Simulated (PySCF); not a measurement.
# C₄H₁₀As₂: runs on many settings

Aim: see how C₄H₁₀As₂ (`C=C[C@@H]([AsH2])C[AsH2]`) answers to the choice of functional, basis, grid and SCF options, and what happens with inputs that are wrong on purpose.

The runs use PySCF 2.14.0, with density-fitted response routines of our own; the level of theory stands in each step. All values are computed, except where a source is named. Atoms count from 0, in the outputs and in this text.

### Step 1. Starting geometry

16 atoms, charge 0, multiplicity 1; geometry from: GFN2-xTB.

Bonds of the start (Å): C0–C1 1.32, C1–C2 1.49, C2–As3 2.01, C2–C4 1.52, C4–As5 1.99, C0–H6 1.08, C0–H7 1.08, C1–H8 1.09, C2–H9 1.10, As3–H10 1.51, As3–H11 1.51, C4–H12 1.10, C4–H13 1.09, As5–H14 1.51, As5–H15 1.50.

### Step 2. Excited states and response: LDA/6-31G-J

The job: settings as JSON, then the geometry in Å.

```
{"job": {"kind": "uv", "xc": "LDA", "basis": "6-31G-J", "nstates": 6, "ntriplets": 2, "tda": false, "scf": {"guess": "1e", "max_cycle": 68}}, "charge": 0, "multiplicity": 1}
C     -0.693235     2.254649    -0.340669
C     -0.454264     0.975663    -0.585009
C     -0.553038    -0.117083     0.422619
As    -2.195934    -1.202451     0.008175
C      0.714588    -0.956677     0.428029
As     2.315089     0.209889     0.667767
H     -0.610771     3.007245    -1.106618
H     -0.986192     2.597292     0.639334
H     -0.162325     0.655316    -1.581144
H     -0.710830     0.323517     1.416247
H     -1.708076    -2.417135     0.757142
H     -1.613902    -1.783566    -1.253165
H      0.824891    -1.474648    -0.532573
H      0.673041    -1.716295     1.215039
H      3.182973    -0.909240     1.180899
H      1.970386     0.562468     2.088709
```

With the program's defaults for keys left out, this is: LDA/6-31G-J.

Command:

```
> OMP_NUM_THREADS=1 python probes_run.py task.json out
```

This one command runs all jobs of the session in turn.

What it wrote:

```text
KeyError: 'Element as (Z=33) not found in basis 6-31G-J version 0'
```

It took 0.02 s on 1 thread of Intel Xeon at 2.70GHz, shared host.

**What went wrong.** The basis 6-31G-J has no functions for an element of the molecule, so the input was refused before any integral. Cure: choose a basis that covers all elements.

### Step 3. TDDFT and polarisability: BP86/pcseg-1

The job, as its differences from that of step 2:

```diff
@@ -1,2 +1,2 @@
-{"job": {"kind": "uv", "xc": "LDA", "basis": "6-31G-J", "nstates": 6, "ntriplets": 2, "tda": false, "scf": {"guess": "1e", "max_cycle": 68}}, "charge": 0, "multiplicity": 1}
+{"job": {"kind": "uv", "xc": "BP86", "basis": "pcseg-1", "nstates": 12, "ntriplets": 2, "tda": false, "scf": {"diis": false, "max_cycle": 86}}, "charge": 0, "multiplicity": 1}
 C     -0.693235     2.254649    -0.340669
```

With the program's defaults for keys left out, this is: TDDFT BP86/pcseg-1, vertical, gas phase, core orbitals frozen in the response.

What it wrote:

```text
final grid: 124704 points
cycle   1  E = -4630.1081075708  dE = -1.209e+00  |g| = 4.508e-01  |ddm| = 4.048e+00
cycle   2  E = -4630.0028651088  dE =  1.052e-01  |g| = 7.488e-01  |ddm| = 1.385e+00
cycle   3  E = -4629.5548914394  dE =  4.480e-01  |g| = 1.451e+00  |ddm| = 2.435e+00
cycle   4  E = -4625.3328118591  dE =  4.222e+00  |g| = 3.667e+00  |ddm| = 9.663e+00
cycle   5  E = -4598.6809192439  dE =  2.665e+01  |g| = 8.772e+00  |ddm| = 1.461e+01
cycle   6  E = -4556.8835937887  dE =  4.180e+01  |g| = 6.561e+00  |ddm| = 4.954e+01
cycle   7  E = -4268.2864525701  dE =  2.886e+02  |g| = 2.381e+01  |ddm| = 5.771e+01
cycle   8  E = -4468.5308590196  dE = -2.002e+02  |g| = 7.149e+00  |ddm| = 8.180e+01
cycle   9  E = -3849.9715636931  dE =  6.186e+02  |g| = 2.392e+01  |ddm| = 9.807e+01
cycle  10  E = -4427.3722319349  dE = -5.774e+02  |g| = 7.477e+00  |ddm| = 1.113e+02
[... 66 cycles left out ...]
cycle  77  E = -3920.5488597252  dE =  4.627e+02  |g| = 2.576e+01  |ddm| = 1.086e+02
cycle  78  E = -4383.2269634102  dE = -4.627e+02  |g| = 9.130e+00  |ddm| = 1.086e+02
cycle  79  E = -3920.5488597252  dE =  4.627e+02  |g| = 2.576e+01  |ddm| = 1.086e+02
cycle  80  E = -4383.2269634102  dE = -4.627e+02  |g| = 9.130e+00  |ddm| = 1.086e+02
cycle  81  E = -3920.5488597252  dE =  4.627e+02  |g| = 2.576e+01  |ddm| = 1.086e+02
cycle  82  E = -4383.2269634102  dE = -4.627e+02  |g| = 9.130e+00  |ddm| = 1.086e+02
cycle  83  E = -3920.5488597252  dE =  4.627e+02  |g| = 2.576e+01  |ddm| = 1.086e+02
cycle  84  E = -4383.2269634102  dE = -4.627e+02  |g| = 9.130e+00  |ddm| = 1.086e+02
cycle  85  E = -3920.5488597252  dE =  4.627e+02  |g| = 2.576e+01  |ddm| = 1.086e+02
cycle  86  E = -4383.2269634102  dE = -4.627e+02  |g| = 9.130e+00  |ddm| = 1.086e+02
SCF not converged, last energy = -4383.2269634102
```

Wall time 3.4 min (1 thread of Intel Xeon at 2.70GHz, shared host); peak memory 0.49 GiB.

Diagnosis: The SCF swings between two densities 462.68 Eh apart: plain iteration without DIIS overshoots. The remedy is to turn DIIS on. Numbers printed on the way are no properties of the molecule.

### Step 4. Excited states and response: X3LYP/6-311G**

The job, as its differences from that of step 3:

```diff
@@ -1,2 +1,2 @@
-{"job": {"kind": "uv", "xc": "BP86", "basis": "pcseg-1", "nstates": 12, "ntriplets": 2, "tda": false, "scf": {"diis": false, "max_cycle": 86}}, "charge": 0, "multiplicity": 1}
+{"job": {"kind": "uv", "xc": "X3LYP", "basis": "6-311G**", "nstates": 25, "ntriplets": 0, "tda": false}, "charge": 0, "multiplicity": 1}
 C     -0.693235     2.254649    -0.340669
```

Method: TDDFT X3LYP/6-311G**, vertical, gas phase, core orbitals frozen in the response.

What it wrote:

```text
coarse grid: 60104 points
cycle   1  E = -4629.8065479616  dE = -4.257e+00  |g| = 2.307e+00  |ddm| = 3.153e+00
cycle   2  E = -4629.7733494287  dE =  3.320e-02  |g| = 1.260e+00  |ddm| = 9.137e-01
cycle   3  E = -4629.8556283008  dE = -8.228e-02  |g| = 6.100e-01  |ddm| = 8.786e-01
cycle   4  E = -4629.8999196079  dE = -4.429e-02  |g| = 1.426e-01  |ddm| = 4.647e-01
cycle   5  E = -4629.9053217403  dE = -5.402e-03  |g| = 2.448e-02  |ddm| = 1.275e-01
cycle   6  E = -4629.9054527478  dE = -1.310e-04  |g| = 9.819e-03  |ddm| = 2.630e-02
cycle   7  E = -4629.9054759324  dE = -2.318e-05  |g| = 2.380e-03  |ddm| = 7.725e-03
cycle   8  E = -4629.9054773496  dE = -1.417e-06  |g| = 2.646e-04  |ddm| = 2.672e-03
final grid: 124704 points
cycle   9  E = -4629.9055730302  dE = -2.322e-07  |g| = 3.400e-04  |ddm| = 4.134e-03
cycle  10  E = -4629.9055730203  dE =  9.963e-09  |g| = 4.245e-04  |ddm| = 7.090e-04
cycle  11  E = -4629.9055730600  dE = -3.970e-08  |g| = 4.658e-05  |ddm| = 3.642e-04
cycle  12  E = -4629.9055730604  dE = -3.856e-10  |g| = 9.868e-06  |ddm| = 4.592e-05
converged SCF energy = -4629.9055730604

Static polarisability (au): isotropic 107.586, principal 85.304 110.498 126.955

Singlet excitations
state   eV       nm        f      main configurations
  1   5.5264    224.3   0.06234   H->L 0.94
  2   5.9259    209.2   0.00809   H->L+1 0.95
  3   6.1966    200.1   0.11133   H->L+2 0.84
  4   6.2397    198.7   0.05638   H-1->L 0.89
  5   6.3307    195.8   0.01374   H->L+3 0.82
  6   6.5794    188.4   0.02858   H-2->L 0.48, H-2->L+1 0.23, H-1->L+1 0.17
  7   6.7122    184.7   0.27099   H->L+4 0.84
  8   6.8269    181.6   0.01685   H-1->L+1 0.64, H-2->L+1 0.14, H->L+5 0.09
  9   6.9856    177.5   0.05102   H-1->L+2 0.66, H->L+5 0.10, H-2->L+2 0.10
 10   7.0400    176.1   0.08925   H->L+5 0.75, H-1->L+1 0.10
 11   7.0968    174.7   0.03918   H-2->L+2 0.70, H-2->L+1 0.11, H-1->L+2 0.10
 12   7.1345    173.8   0.24069   H-2->L+1 0.41, H-2->L 0.18, H-2->L+3 0.12
 13   7.3055    169.7   0.05060   H-1->L+3 0.54, H->L+6 0.29
 14   7.3294    169.2   0.02765   H->L+6 0.63, H-1->L+3 0.25
 15   7.4396    166.7   0.08067   H-2->L+3 0.75, H->L+7 0.08
 16   7.4701    166.0   0.03671   H->L+7 0.34, H-1->L+4 0.27, H-3->L 0.16
 17   7.6106    162.9   0.03182   H-2->L+4 0.67, H-3->L 0.16
 18   7.6379    162.3   0.03333   H-1->L+4 0.45, H-2->L+4 0.21, H-3->L 0.18
 19   7.6516    162.0   0.02982   H->L+8 0.32, H->L+7 0.29, H-3->L 0.12
 20   7.7730    159.5   0.17908   H->L+8 0.51, H-3->L 0.12, H->L+7 0.09
 21   7.9254    156.4   0.03277   H-5->L 0.41, H-4->L 0.27, H-3->L+1 0.09
 22   7.9865    155.2   0.07255   H-1->L+5 0.68, H-2->L+5 0.18
 23   8.0425    154.2   0.00346   H-2->L+5 0.43, H-2->L+6 0.20, H-1->L+5 0.13
 24   8.1743    151.7   0.05555   H-3->L+1 0.71, H-2->L+6 0.10
 25   8.2316    150.6   0.00970   H-2->L+6 0.32, H-1->L+7 0.15, H-2->L+5 0.14
```

Run time: 86 s. Hardware: 1 thread of Intel Xeon at 2.70GHz, shared host; peak memory 0.96 GiB.

The orbitals next to the gap, with their largest atomic shares:

| orbital | eV | atoms |
| --- | --- | --- |
| HOMO−3 | -8.88 | As3 24 %, As5 15 %, C4 15 % |
| HOMO−2 | -7.59 | C0 32 %, C1 26 %, As5 17 % |
| HOMO−1 | -7.44 | As3 41 %, As5 35 %, H14 6 % |
| HOMO | -6.60 | As5 33 %, As3 27 %, C0 12 % |
| LUMO | -0.33 | C0 28 %, As3 24 %, C1 21 % |
| LUMO+1 | 0.22 | As3 37 %, H10 17 %, C1 8 % |
| LUMO+2 | 0.38 | As5 51 %, H15 13 %, As3 12 % |

With each of the 25 states as a Gaussian band of 0.4 eV half-width at 1/e, the curve within the window shown has maxima at 175 nm (ε 27,000) L/(mol cm). Beyond the last state computed it falls off for lack of states. The curve at chosen wavelengths:

| nm | ε (L/mol/cm) |
| --- | --- |
| 145 | 2088 |
| 149 | 6161 |
| 153 | 12001 |
| 158 | 18349 |
| 162 | 21233 |
| 166 | 23514 |
| 170 | 25985 |
| 175 | 27407 |
| 179 | 26058 |
| 183 | 23032 |
| 187 | 19353 |
| 192 | 15150 |
| 196 | 12495 |
| 200 | 10230 |
| 204 | 8113 |
| 209 | 5824 |
| 213 | 4538 |
| 217 | 3765 |
| 221 | 3308 |
| 226 | 2829 |
| 230 | 2369 |
| 234 | 1848 |
| 238 | 1334 |
| 243 | 798 |
| 247 | 489 |
| 251 | 281 |

Further results of this job:

| property | computed |
| --- | --- |
| dipole moment (D) | 0.37 |
| polarisability (Å³) | 15.94 |
| HOMO–LUMO gap (eV) | 6.27 |
| −ε(HOMO) (eV) | 6.60 |

### Step 5. Shielding tensors: PBE0/6-311G**

The job, as its differences from that of step 4:

```diff
@@ -1,2 +1,2 @@
-{"job": {"kind": "uv", "xc": "X3LYP", "basis": "6-311G**", "nstates": 25, "ntriplets": 0, "tda": false}, "charge": 0, "multiplicity": 1}
+{"job": {"kind": "nmr", "xc": "PBE0", "basis": "6-311G**", "pop": true}, "charge": 0, "multiplicity": 1}
 C     -0.693235     2.254649    -0.340669
```

With the program's defaults for keys left out, this is: GIAO PBE0/6-311G** NMR shielding, non-relativistic, gas phase.

What it wrote:

```text
coarse grid: 60104 points
cycle   1  E = -4629.2832723247  dE = -4.248e+00  |g| = 2.217e+00  |ddm| = 3.152e+00
cycle   2  E = -4629.2710378783  dE =  1.223e-02  |g| = 1.120e+00  |ddm| = 7.977e-01
cycle   3  E = -4629.3326100763  dE = -6.157e-02  |g| = 5.356e-01  |ddm| = 7.304e-01
cycle   4  E = -4629.3629989397  dE = -3.039e-02  |g| = 1.031e-01  |ddm| = 3.695e-01
cycle   5  E = -4629.3658482435  dE = -2.849e-03  |g| = 1.802e-02  |ddm| = 9.390e-02
cycle   6  E = -4629.3659196466  dE = -7.140e-05  |g| = 6.681e-03  |ddm| = 1.914e-02
cycle   7  E = -4629.3659304479  dE = -1.080e-05  |g| = 1.634e-03  |ddm| = 5.424e-03
cycle   8  E = -4629.3659311041  dE = -6.562e-07  |g| = 1.858e-04  |ddm| = 1.779e-03
final grid: 124704 points
cycle   9  E = -4629.3660405153  dE = -2.351e-07  |g| = 2.358e-04  |ddm| = 4.130e-03
cycle  10  E = -4629.3660405163  dE = -9.641e-10  |g| = 2.600e-04  |ddm| = 5.142e-04
cycle  11  E = -4629.3660405302  dE = -1.389e-08  |g| = 3.902e-05  |ddm| = 2.211e-04
cycle  12  E = -4629.3660405304  dE = -2.319e-10  |g| = 1.557e-05  |ddm| = 4.410e-05
converged SCF energy = -4629.3660405304

GIAO shielding tensors (ppm)
atom      isotropic    diamagn.    paramagn.     s11        s22        s33       span
  0 C       69.147     252.115    -182.968    -42.085     87.844    161.683    203.769
  1 C       42.759     254.866    -212.106    -75.088     54.551    148.814    223.902
  2 C      143.280     244.864    -101.585    127.345    148.611    153.884     26.539
  3 As    1568.031    2875.054   -1307.023   1300.242   1470.437   1933.414    633.172
  4 C      156.654     246.342     -89.689    130.436    157.159    182.366     51.929
  5 As    1730.438    2874.105   -1143.667   1569.710   1698.060   1923.546    353.836
  6 H       26.717      29.769      -3.053     23.159     25.848     31.143      7.983
  7 H       26.533      31.525      -4.993     22.169     26.253     31.176      9.007
  8 H       26.061      32.322      -6.261     22.308     26.688     29.188      6.880
  9 H       29.388      33.033      -3.645     25.583     30.213     32.368      6.784
 10 H       28.457      30.171      -1.714     21.365     25.700     38.307     16.942
 11 H       28.772      30.303      -1.531     22.562     26.113     37.641     15.079
 12 H       30.292      31.800      -1.508     24.399     31.650     34.827     10.427
 13 H       29.112      31.973      -2.861     21.930     31.258     34.147     12.216
 14 H       28.764      28.982      -0.218     21.536     24.169     40.586     19.050
 15 H       29.255      30.075      -0.820     21.894     25.999     39.870     17.976
```

Run time: 64 s. Hardware: 1 thread of Intel Xeon at 2.70GHz, shared host; peak memory 1.1 GiB.

The references, computed at this level on geometries of the same kind, shield at (ppm): ¹H TMS 32.08, ¹³C TMS 190.4. Their shielding less the atom's gives the shift. The references are single molecules in the gas phase. Atoms listed in one row are averaged.

| atoms | environment | σ (ppm) | δ (ppm) |
| --- | --- | --- | --- |
| C1 | alkene CH | 42.8 | 147.6 |
| C0 | terminal =CH2 carbon | 69.1 | 121.2 |
| C2 | allylic sp3 CH bonded to As | 143.3 | 47.1 |
| C4 | sp3 CH2 bonded to As | 156.7 | 33.7 |
| H8 | hydrogen on an alkene CH | 26.06 | 6.02 |
| H7 | hydrogen on a terminal =CH2 carbon | 26.53 | 5.55 |
| H6 | hydrogen on a terminal =CH2 carbon | 26.72 | 5.36 |
| H10, H11 | hydrogen on an arsenic bonded to C | 28.61 | 3.47 |
| H14, H15 | hydrogen on an arsenic bonded to C | 29.01 | 3.07 |
| H13 | hydrogen on an sp3 CH2 bonded to As | 29.11 | 2.97 |
| H9 | hydrogen on an allylic sp3 CH bonded to As | 29.39 | 2.69 |
| H12 | hydrogen on an sp3 CH2 bonded to As | 30.29 | 1.79 |
| As3 | arsenic bonded to C, 2 H | 1568 | – |
| As5 | arsenic bonded to C, 2 H | 1730 | – |

The run also stored atomic charges by several schemes (e):

| atoms | Mulliken | IAO | Hirshfeld | ESP fit |
| --- | --- | --- | --- | --- |
| C0 | -0.18 | -0.32 | -0.10 | -0.44 |
| C1 | -0.16 | -0.14 | -0.05 | -0.14 |
| C2 | -0.38 | -0.26 | -0.07 | 0.09 |
| As3 | 0.19 | 0.21 | 0.12 | -0.18 |
| C4 | -0.38 | -0.42 | -0.12 | -0.28 |
| As5 | 0.15 | 0.20 | 0.11 | -0.16 |

Mayer bond orders: C0–C1 1.90, C1–C2 0.98, C2–As3 0.95, C2–C4 0.97, C4–As5 0.98.

Orbitals, density, ELF and potential are computed afterwards from the orbital file.

Frontier orbitals at PBE0/6-311G**, with the share of their density that lies nearest to each atom:

| orbital | energy (eV) | lies on |
| --- | --- | --- |
| HOMO | -6.78 | As3, As5 about 25 % each; C0, C2, C4 about 9 % each |
| LUMO | -0.23 | C0, C1 about 19 % each; As3 15 %; 4 H atoms about 6 % each |

ELF in a plane through or near 5 of the atoms.

Ten even steps from ' ' (0.00) to '@' (1.00):
```
                                                        
                                                        
                      ..::..                            
                  ..::==**++--                          
        ..##%%%%++====**%%%%##::                        
        ##@@@@@@@@==::==::####..    ..........          
        %%@@@@@@@@::##++--++==  ..======##%%%%**        
        ==%%@@%%**--..::--==  ..**%%**##@@@@@@@@==      
          ........==##%%**..  ==##%%##**@@@@@@@@==      
                ::++==::++----**..--%%**##%%##++..      
              ::++**++--**++++##::::####++--::          
              ..--==++==------==--==++++==--            
                  ....    ::--::    ......              
                        ::++====::                      
                    ..::**%%##**++--..                  
                      ..**%%%%##++==--                  
                        ::======--::..                  
                            ........                    
                                                        
                                                        
```
The map spans 11.4 Å across and 10.5 Å up, centred on the molecule. Atoms in the plane (x, y in Å): C1 (1.3, 0.1), C4 (-1.2, 0.0), As5 (-1.2, 2.0), H6 (3.1, 1.1), H14 (-2.7, 2.1).

On the surface of density 0.002 e/bohr³ the electrostatic potential runs from -0.77 V near As5 to 0.89 V near H9.

(Continued in part 2 of 2.)
